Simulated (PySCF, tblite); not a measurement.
# C₄H₇AlCl₂S: geometry, infrared bands and NMR shifts

Aim: predict the infrared bands and NMR shifts of C₄H₇AlCl₂S (`C=[C](SCC)[Al]([Cl])[Cl]`).

The runs use tblite 0.8.0 and PySCF 2.14.0, with density-fitted response routines of our own; the level of theory stands in each step. All values are computed, except where a source is named. Atoms are numbered from 0 throughout.

## 1. The starting structure

15 atoms, charge 0, multiplicity 1; geometry from: force field or distance geometry start.

Bonds of the start (Å): C0–C1 1.34, C1–S2 1.78, S2–C3 1.81, C3–C4 1.52, C1–Al5 1.98, Al5–Cl6 2.21, Al5–Cl7 2.22, C0–H8 1.09, C0–H9 1.08, C3–H10 1.12, C3–H11 1.12, C4–H12 1.12, C4–H13 1.12, C4–H14 1.10.

## 2. Optimising the geometry with GFN2-xTB

What the job is given:

```
{"job": {"kind": "relax", "xc": "GFN2-xTB", "basis": "xTB"}, "charge": 0, "multiplicity": 1}
C      1.428700     1.442600     1.352100
C      1.141300     0.871100     0.172200
S     -0.473000     1.037700    -0.552000
C     -1.144200    -0.453400     0.230600
C     -2.594600    -0.670400    -0.162300
Al     2.517500    -0.170100    -0.789300
Cl     2.014800    -1.145500    -2.705500
Cl     4.549400    -0.404100     0.081300
H      0.664900     2.015000     1.875600
H      2.398500     1.352300     1.809600
H     -1.088500    -0.357500     1.342000
H     -0.549500    -1.346800    -0.072200
H     -3.213400     0.201900     0.157000
H     -2.662300    -0.789100    -1.274200
H     -2.994000    -1.575600     0.318800
```

Launch:

```console
$ OMP_NUM_THREADS=1 python probes_run.py task.json out
```

One launch serves the whole session: the jobs run in the order shown.

Output:

```text
step      E/eV     max force
  0    -697.23328    2.203
  1    -697.46024    1.764
  2    -697.69357    1.083
  3    -697.73540    0.723
  4    -697.75528    0.371
  5    -697.76564    0.302
  6    -697.77019    0.205
  7    -697.77355    0.175
  8    -697.77491    0.098
  9    -697.77581    0.074
 10    -697.77639    0.071
 11    -697.77680    0.070
 12    -697.77714    0.071
 13    -697.77765    0.082
 14    -697.77850    0.106
 15    -697.77964    0.097
 16    -697.78069    0.074
 17    -697.78142    0.079
 18    -697.78201    0.074
 19    -697.78284    0.092
 20    -697.78411    0.099
 21    -697.78579    0.128
 22    -697.78786    0.129
 23    -697.79070    0.180
 24    -697.79481    0.258
 25    -697.80012    0.275
 26    -697.80609    0.198
 27    -697.81225    0.183
 28    -697.81875    0.272
 29    -697.82568    0.287
 30    -697.82520    0.608
 31    -697.83533    0.221
 32    -697.83980    0.188
 33    -697.84459    0.175
 34    -697.85450    0.252
 35    -697.85857    0.217
 36    -697.86336    0.161
 37    -697.86600    0.161
 38    -697.86951    0.207
 39    -697.87293    0.187
 40    -697.87542    0.112
 41    -697.87685    0.094
 42    -697.87828    0.120
 43    -697.88027    0.171
 44    -697.88273    0.167
 45    -697.88503    0.116
 46    -697.88695    0.153
 47    -697.88927    0.171
 48    -697.89310    0.210
 49    -697.89729    0.187
 50    -697.90009    0.152
 51    -697.90219    0.133
 52    -697.90436    0.156
 53    -697.90663    0.146
 54    -697.90925    0.133
 55    -697.91156    0.122
 56    -697.91358    0.138
 57    -697.91561    0.149
 58    -697.91833    0.130
 59    -697.92114    0.123
 60    -697.92384    0.157
 61    -697.92548    0.137
 62    -697.92696    0.112
 63    -697.92789    0.063
 64    -697.92881    0.082
 65    -697.92945    0.114
 66    -697.93065    0.117
 67    -697.93134    0.051
 68    -697.93177    0.044
 69    -697.93205    0.041
 70    -697.93235    0.051
 71    -697.93268    0.051
 72    -697.93304    0.053
 73    -697.93323    0.028
 74    -697.93338    0.027
 75    -697.93354    0.035
 76    -697.93377    0.039
 77    -697.93405    0.049
 78    -697.93438    0.045
 79    -697.93470    0.038
 80    -697.93497    0.037
 81    -697.93518    0.034
 82    -697.93535    0.034
 83    -697.93550    0.026
 84    -697.93561    0.022
 85    -697.93570    0.026
 86    -697.93583    0.028
 87    -697.93602    0.033
 88    -697.93626    0.031
 89    -697.93651    0.028
 90    -697.93671    0.031
 91    -697.93686    0.039
 92    -697.93702    0.037
 93    -697.93718    0.030
 94    -697.93731    0.030
 95    -697.93741    0.036
 96    -697.93754    0.044
 97    -697.93775    0.049
 98    -697.93805    0.047
 99    -697.93836    0.041
100    -697.93860    0.044
101    -697.93877    0.043
102    -697.93896    0.041
103    -697.93915    0.042
104    -697.93930    0.025
105    -697.93941    0.027
106    -697.93954    0.030
107    -697.93972    0.035
108    -697.93995    0.033
109    -697.94014    0.024
110    -697.94027    0.025
111    -697.94035    0.026
112    -697.94043    0.024
113    -697.94051    0.021
114    -697.94057    0.014
115    -697.94059    0.014
116    -697.94061    0.013
117    -697.94064    0.012
118    -697.94067    0.011
119    -697.94069    0.010
120    -697.94070    0.010
```

The steps of the relaxation: (not every step is listed)

| step | energy from step 0 (eV) | largest force (eV/Å) |
| --- | --- | --- |
| 0 | 0.0000 | 2.2028 |
| 1 | -0.2270 | 1.7641 |
| 2 | -0.4603 | 1.0831 |
| 3 | -0.5021 | 0.7225 |
| 4 | -0.5220 | 0.3707 |
| 5 | -0.5324 | 0.3020 |
| 6 | -0.5369 | 0.2049 |
| 7 | -0.5403 | 0.1750 |
| 8 | -0.5416 | 0.0975 |
| 18 | -0.5487 | 0.0736 |
| 28 | -0.5855 | 0.2722 |
| 38 | -0.6362 | 0.2074 |
| 48 | -0.6598 | 0.2104 |
| 58 | -0.6850 | 0.1299 |
| 68 | -0.6985 | 0.0441 |
| 78 | -0.7011 | 0.0448 |
| 88 | -0.7030 | 0.0310 |
| 98 | -0.7048 | 0.0475 |
| 108 | -0.7067 | 0.0325 |
| 115 | -0.7073 | 0.0138 |
| 116 | -0.7073 | 0.0131 |
| 117 | -0.7074 | 0.0119 |
| 118 | -0.7074 | 0.0108 |
| 119 | -0.7074 | 0.0105 |
| 120 | -0.7074 | 0.0100 |

Distances of close pairs at the start and the end, largest changes first:

| bond | before (Å) | after (Å) | change (Å) |
| --- | --- | --- | --- |
| Al5–Cl7 | 2.223 | 2.031 | -0.192 |
| Al5–Cl6 | 2.208 | 2.031 | -0.177 |
| C4–H13 | 1.120 | 1.087 | -0.033 |
| C4–H12 | 1.116 | 1.087 | -0.029 |
| C3–H10 | 1.117 | 1.090 | -0.026 |
| C1–Al5 | 1.975 | 1.994 | +0.018 |
| S2–C3 | 1.813 | 1.825 | +0.013 |
| C4–H14 | 1.100 | 1.088 | -0.012 |

The end geometry stands in the next job.

## 3. Vibrational analysis with GFN2-xTB

What the job is given:

```
{"job": {"kind": "ir", "xc": "GFN2-xTB", "basis": "xTB"}, "charge": 0, "multiplicity": 1}
C      1.769437     1.897524     1.253138
C      1.065221     1.010241     0.548200
S     -0.693428     1.185167     0.396289
C     -1.165854    -0.577527     0.442475
C     -2.329124    -0.868462    -0.482410
Al     1.920434    -0.375408    -0.602324
Cl     1.141313    -0.800146    -2.429719
Cl     3.661864    -1.187675     0.054073
H      1.311624     2.709354     1.798757
H      2.843748     1.810233     1.315728
H     -1.407800    -0.825686     1.476370
H     -0.267030    -1.148779     0.145236
H     -3.200183    -0.290629    -0.182535
H     -2.073018    -0.604136    -1.505400
H     -2.581619    -1.926082    -0.444067
```

Output:

```text
mode    cm-1     km/mol
  1      16.7      0.12
  2      41.8      1.18
  3      57.7      3.11
  4      95.4      0.40
  5     108.1      6.13
  6     133.7      0.94
  7     171.7     11.95
  8     195.5      8.25
  9     239.8      1.08
 10     254.0      7.82
 11     311.3      6.37
 12     360.6     10.97
 13     421.7     13.89
 14     557.6     76.14
 15     623.9    116.89
 16     659.5      9.47
 17     693.6      2.53
 18     739.2     23.78
 19     791.2      8.51
 20     877.9     26.17
 21    1018.9      1.53
 22    1025.7      3.60
 23    1056.2     15.52
 24    1084.9      0.66
 25    1215.0      0.71
 26    1254.2     20.24
 27    1369.9      5.44
 28    1401.5     10.37
 29    1424.3      9.27
 30    1480.8      5.22
 31    1487.9      3.23
 32    1587.2     23.05
 33    2762.9    149.96
 34    2975.5     11.15
 35    3030.3     21.98
 36    3043.8     16.29
 37    3047.7     14.14
 38    3057.3      6.13
 39    3084.4     28.70
```

Which atoms move in the most intense modes:

| cm⁻¹ | km/mol | atoms |
| --- | --- | --- |
| 558 | 76.1 | Al5 44 %, S2 16 %, C0 11 % |
| 624 | 116.9 | Al5 65 %, Cl6 16 %, Cl7 16 % |
| 739 | 23.8 | C1 46 %, S2 14 %, H9 11 % |
| 878 | 26.2 | H8 44 %, H9 32 %, C0 23 % |
| 1587 | 23.1 | C0 48 %, C1 44 % |
| 2763 | 150.0 | H11 93 % |
| 3030 | 22.0 | H14 92 % |
| 3084 | 28.7 | H8 54 %, H9 36 % |

## 4. NMR shieldings: PBE0/pcSseg-1

The job, as its differences from that of step 3:

```diff
@@ -1,2 +1,2 @@
-{"job": {"kind": "ir", "xc": "GFN2-xTB", "basis": "xTB"}, "charge": 0, "multiplicity": 1}
+{"job": {"kind": "nmr", "xc": "PBE0", "basis": "pcSseg-1"}, "charge": 0, "multiplicity": 1}
 C      1.769437     1.897524     1.253138
```

Level: GIAO PBE0/pcSseg-1 NMR shielding, non-relativistic, gas phase.

Output:

```text
coarse grid: 15184 points
cycle   1  E = -1716.8454571921  dE =  7.891e-01  |g| = 4.497e-01  |ddm| = 3.682e+00
cycle   2  E = -1716.8388341591  dE =  6.623e-03  |g| = 5.014e-01  |ddm| = 1.060e+00
cycle   3  E = -1716.9029048274  dE = -6.407e-02  |g| = 6.555e-02  |ddm| = 5.805e-01
cycle   4  E = -1716.9035702967  dE = -6.655e-04  |g| = 4.662e-02  |ddm| = 1.154e-01
cycle   5  E = -1716.9041278759  dE = -5.576e-04  |g| = 7.208e-03  |ddm| = 4.377e-02
cycle   6  E = -1716.9041395806  dE = -1.170e-05  |g| = 2.832e-03  |ddm| = 9.964e-03
cycle   7  E = -1716.9041412757  dE = -1.695e-06  |g| = 1.071e-03  |ddm| = 3.864e-03
final grid: 129568 points
cycle   8  E = -1716.9505813099  dE = -3.254e-05  |g| = 9.218e-03  |ddm| = 2.520e-02
cycle   9  E = -1716.9505704014  dE =  1.091e-05  |g| = 1.095e-02  |ddm| = 1.759e-02
cycle  10  E = -1716.9506005150  dE = -3.011e-05  |g| = 9.115e-04  |ddm| = 1.105e-02
cycle  11  E = -1716.9506006908  dE = -1.758e-07  |g| = 2.935e-04  |ddm| = 1.337e-03
cycle  12  E = -1716.9506007109  dE = -2.013e-08  |g| = 8.625e-05  |ddm| = 3.044e-04
cycle  13  E = -1716.9506007125  dE = -1.615e-09  |g| = 3.400e-05  |ddm| = 1.060e-04
cycle  14  E = -1716.9506007128  dE = -2.910e-10  |g| = 5.110e-06  |ddm| = 3.536e-05
converged SCF energy = -1716.9506007128

GIAO shielding tensors (ppm)
atom      isotropic    diamagn.    paramagn.     s11        s22        s33       span
  0 C       49.998     251.036    -201.038    -67.838     63.621    154.210    222.047
  1 C       18.807     262.425    -243.617    -68.215     13.129    111.508    179.724
  2 S      409.333    1058.351    -649.017    214.198    389.183    624.619    410.421
  3 C      135.343     252.947    -117.604     95.191    148.027    162.811     67.620
  4 C      169.659     246.896     -77.237    154.505    167.231    187.241     32.737
  5 Al     387.651     797.052    -409.400    357.997    398.118    406.838     48.840
  6 Cl     927.338    1149.515    -222.176    790.266    957.061   1034.688    244.421
  7 Cl     910.650    1148.905    -238.255    763.351    934.428   1034.169    270.818
  8 H       25.206      30.431      -5.225     21.872     23.654     30.091      8.218
  9 H       25.775      29.517      -3.742     22.201     23.561     31.563      9.363
 10 H       27.796      31.708      -3.912     22.999     27.095     33.295     10.297
 11 H       30.396      35.004      -4.608     27.837     28.829     34.524      6.687
 12 H       30.433      28.822       1.611     25.614     28.181     37.505     11.891
 13 H       30.050      29.873       0.177     25.242     30.676     34.233      8.991
 14 H       30.339      28.339       2.000     25.860     26.999     38.158     12.298
```

It took 81 s on 1 thread of Arm Neoverse N1, shared host; peak memory 0.91 GiB.

Shifts follow as δ = σ(reference) − σ, with reference shieldings (ppm) from runs at the same level and on the same kind of geometry: ¹H TMS 31.72, ¹³C TMS 186.9, ³³S CS2 504, ²⁷Al AlH4- 490.0, ³⁵Cl HCl 950. The references are single molecules in the gas phase. Shifts against hydride references such as AlH4− lie on their own scale. Atoms listed in one row are averaged.

| atoms | environment | σ (ppm) | δ (ppm) |
| --- | --- | --- | --- |
| C1 | fully substituted alkene carbon | 18.8 | 168.1 |
| C0 | terminal =CH2 carbon | 50.0 | 136.9 |
| C3 | sp3 CH2 bonded to S | 135.3 | 51.6 |
| C4 | methyl carbon | 169.7 | 17.3 |
| H8 | hydrogen on a terminal =CH2 carbon | 25.21 | 6.51 |
| H9 | hydrogen on a terminal =CH2 carbon | 25.77 | 5.94 |
| H10, H11 | hydrogen on an sp3 CH2 bonded to S | 29.10 | 2.62 |
| H12, H13, H14 | hydrogen on a methyl carbon | 30.27 | 1.44 |
| S2 | sulfide sulfur | 409 | 94 |
| Al5 | aluminium bonded to C, 2 Cl | 387.7 | 102.3 |
| Cl6, Cl7 | chlorine bonded to Al | 919 | 31 |

The run also stored atomic charges by several schemes (e):

| atoms | Mulliken | IAO | Hirshfeld | ESP fit |
| --- | --- | --- | --- | --- |
| C0 | -0.07 | -0.29 | -0.10 | -0.30 |
| C1 | -0.63 | -0.43 | -0.16 | -0.24 |
| S2 | 0.10 | 0.14 | 0.02 | -0.15 |
| C3 | -0.38 | -0.30 | -0.06 | 0.01 |
| C4 | -0.26 | -0.42 | -0.12 | -0.29 |
| Al5 | 0.97 | 0.91 | 0.48 | 0.74 |
| Cl6, Cl7 | -0.32 | -0.32 | -0.17 | -0.27 |

Mayer bond orders: C0–C1 1.91, C1–S2 1.04, S2–C3 0.97, C3–C4 1.04, C1–Al5 0.78, Al5–Cl6 1.03, Al5–Cl7 1.06.

## 5. Results

| quantity | value |
| --- | --- |
| strongest single infrared mode (GFN2-xTB) | 2763 cm⁻¹, 150 km/mol |
| zero-point energy (GFN2-xTB) | 62.6 kcal/mol |
| ¹³C shifts against TMS (PBE0/pcSseg-1) | 168.1, 136.9, 51.6, 17.3 ppm |
| ¹H shifts against TMS (PBE0/pcSseg-1, means over atoms taken as alike) | 6.51, 5.94, 2.62, 1.44 ppm |
| ³³S shifts against CS2 (PBE0/pcSseg-1) | 94 ppm |
| ²⁷Al shifts against AlH4- (PBE0/pcSseg-1) | 102.3 ppm |
| ³⁵Cl shifts against HCl (PBE0/pcSseg-1, means over atoms taken as alike) | 31 ppm |

What this shows: Over 120 steps the energy fell by 0.707 eV; of the close pairs, Al5–Cl7 changed most, 2.223 to 2.031 Å. All 39 modes are real, so the xTB geometry is a minimum. The strongest single mode, at 2763 cm⁻¹, moves mainly H11. Unscaled tight-binding wavenumbers are off by several per cent, some by more. Its intensities can rank the bands wrongly. At PBE0/pcSseg-1: Shielding is most anisotropic at S2 (span 410 ppm, paramagnetic term -649 ppm).
